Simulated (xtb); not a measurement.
# CH7FSiSn (SMILES [F][SnH2][CH2][SiH3]): a chain of runs, part 2 of 2

xtb 6.7.1 later snapshot.

**3. The harmonic vibrations at GFN2-xTB (run 2)**

mol.xyz reads:

```xyz
11

F     -1.98436     1.65882     0.28914
Sn    -0.04035     1.64578     0.50074
C      0.44088    -0.46031     0.62986
Si    -0.02901    -1.46456    -0.92150
H      0.42840     2.53661    -0.86692
H      0.13111     2.61570     1.89312
H      1.50517    -0.53841     0.83784
H     -0.09426    -0.82976     1.50292
H     -1.46519    -1.38789    -1.15414
H      0.72366    -0.93192    -2.05969
H      0.38395    -2.84402    -0.65135
```

Run with:

```bash
$ xtb mol.xyz -u 0 --gfn 2 --hess > mol.out 2> xtb.err
```

Standard output, shortened:

```text
* xtb version 6.7.1
[...]
          :  # basis functions                  35          :
[...]
          :  # electrons                        26          :
[...]
          :  Hamiltonian                  GFN2-xTB          :
[...]
          :  net charge                          0          :
          :  unpaired electrons                  0          :
[...]
   *** convergence criteria satisfied after 14 iterations ***
[...]
         ::                     SUMMARY                     ::
         :::::::::::::::::::::::::::::::::::::::::::::::::::::
         :: total energy             -14.259692793963 Eh    ::
         :: gradient norm              0.000040237190 Eh/a0 ::
         :: HOMO-LUMO gap              4.957695873373 eV    ::
         ::.................................................::
         :: SCC energy               -14.344503489550 Eh    ::
         :: -> isotropic ES            0.034077263142 Eh    ::
         :: -> anisotropic ES          0.003070712217 Eh    ::
         :: -> anisotropic XC          0.002903876386 Eh    ::
         :: -> dispersion             -0.006697691775 Eh    ::
         :: repulsion energy           0.084810695587 Eh    ::
         :: add. restraining           0.000000000000 Eh    ::
         :: total charge               0.000000000000 e     ::
         :::::::::::::::::::::::::::::::::::::::::::::::::::::
[...]
        13        2.0000           -0.4188158             -11.3966 (HOMO)
        14                         -0.2366237              -6.4389 (LUMO)
[...]
molecular dipole:
                 x           y           z       tot (Debye)
 q only:        1.171      -0.645      -0.156
   full:        1.466      -0.824       0.091       4.281
molecular quadrupole (traceless):
[...]
          | TOTAL ENERGY              -14.259692793970 Eh   |
          | TOTAL ENTHALPY            -14.188379291069 Eh   |
          | TOTAL FREE ENERGY         -14.231606513604 Eh   |
          | GRADIENT NORM               0.000040224980 Eh/α |
[...]
```

Standard error:

```text
normal termination of xtb
```

It also wrote vibspectrum:

```text
$vibrational spectrum
#  mode     symmetry     wave number   IR intensity    selection rules
#                         cm**(-1)      (km*mol⁻¹)        IR
     1                      -0.00         0.00000          -
     2                      -0.00         0.00000          -
     3                       0.00         0.00000          -
     4                       0.00         0.00000          -
     5                       0.00         0.00000          -
     6                       0.00         0.00000          -
     7        a             31.54         3.17438         YES
     8        a             89.95         4.02998         YES
     9        a            110.06         1.80519         YES
    10        a            148.14         4.76275         YES
    11        a            319.97        60.80283         YES
    12        a            391.49        66.55326         YES
    13        a            423.54         4.58004         YES
    14        a            430.16         7.56698         YES
    15        a            480.19        33.49416         YES
    16        a            511.95        90.81101         YES
    17        a            583.36       105.13936         YES
    18        a            645.12       459.83502         YES
    19        a            673.54       125.27136         YES
    20        a            729.96        19.98530         YES
    21        a            771.86       214.26366         YES
    22        a            775.47       187.67026         YES
    23        a            786.17       410.96664         YES
    24        a            961.10         3.31371         YES
    25        a           1059.84        32.41688         YES
    26        a           1402.55        55.61854         YES
    27        a           1451.04       549.05187         YES
    28        a           1632.27       797.77176         YES
    29        a           2242.13       255.17296         YES
    30        a           2248.58       370.99904         YES
    31        a           2315.69       254.50822         YES
    32        a           2977.54        27.72606         YES
    33        a           2993.14        27.07783         YES
$end
```

Run time: 0.33 s. Hardware: 1 thread of Arm Neoverse V1, shared host.

**4. The harmonic vibrations at GFN2-xTB (intensities PTB) (run 3)**

input.inp reads:

```
$chrg 0
$spin 0
$end
```

Changes to mol.xyz since step 3:

```diff
@@ -1,3 +1,3 @@
 11
-
+start
 F     -1.98436     1.65882     0.28914
```

Run with:

```bash
$ xtb --input input.inp --ptb --hess --raman -- mol.xyz | tee run.log
```

Standard output, shortened:

```text
* xtb version 6.7.1
[...]
          :  # basis functions                  35          :
[...]
          :  # electrons                        26          :
[...]
          :  Hamiltonian                  GFN2-xTB          :
[...]
          :  net charge                          0          :
          :  unpaired electrons                  0          :
[...]
   *** convergence criteria satisfied after 14 iterations ***
[...]
         ::                     SUMMARY                     ::
         :::::::::::::::::::::::::::::::::::::::::::::::::::::
         :: total energy             -14.259692793963 Eh    ::
         :: gradient norm              0.000040237190 Eh/a0 ::
         :: HOMO-LUMO gap              4.957695873373 eV    ::
         ::.................................................::
         :: SCC energy               -14.344503489550 Eh    ::
         :: -> isotropic ES            0.034077263142 Eh    ::
         :: -> anisotropic ES          0.003070712217 Eh    ::
         :: -> anisotropic XC          0.002903876386 Eh    ::
         :: -> dispersion             -0.006697691775 Eh    ::
         :: repulsion energy           0.084810695587 Eh    ::
         :: add. restraining           0.000000000000 Eh    ::
         :: total charge               0.000000000000 e     ::
         :::::::::::::::::::::::::::::::::::::::::::::::::::::
[...]
        13        2.0000           -0.4188158             -11.3966 (HOMO)
        14                         -0.2366237              -6.4389 (LUMO)
[...]
molecular dipole:
                 x           y           z       tot (Debye)
 q only:        1.171      -0.645      -0.156
   full:        1.466      -0.824       0.091       4.281
molecular quadrupole (traceless):
[...]
          | TOTAL ENERGY              -14.259692793970 Eh   |
          | TOTAL ENTHALPY            -14.188379291069 Eh   |
          | TOTAL FREE ENERGY         -14.231606513604 Eh   |
          | GRADIENT NORM               0.000040224980 Eh/α |
[...]
```

Standard error:

```text
normal termination of xtb
```

It took 2.5 s on 1 thread of Arm Neoverse V1, shared host.

**5. Outcome**

The summary covers parts 1 to 2.

```
                                       quantity          value
       run 1, GFN2-xTB: total energy at the end   -14.25969 Eh
                 run 1, GFN2-xTB: dipole moment         4.28 D
                   run 1, GFN2-xTB: HOMO energy      -11.40 eV
                   run 1, GFN2-xTB: LUMO energy       -6.44 eV
                 run 1, GFN2-xTB: HOMO–LUMO gap        4.96 eV
             run 1, GFN2-xTB: dispersion energy  -17.58 kJ/mol
run 1, GFN2-xTB: mean polarisability (D4 model)     84.3 bohr³
    run 2, GFN2-xTB: lowest harmonic wavenumber        32 cm⁻¹
   run 2, GFN2-xTB: highest harmonic wavenumber      2993 cm⁻¹
             run 2, GFN2-xTB: zero-point energy   162.6 kJ/mol
```

In words: The optimisation (run 1, GFN2-xTB) took 12 steps and changed the energy by -0.000 eV. All 27 modes (run 2, GFN2-xTB) are real, so the shape is a minimum at this level. All 27 modes (run 3, GFN2-xTB) are real, so the shape is a minimum at this level.
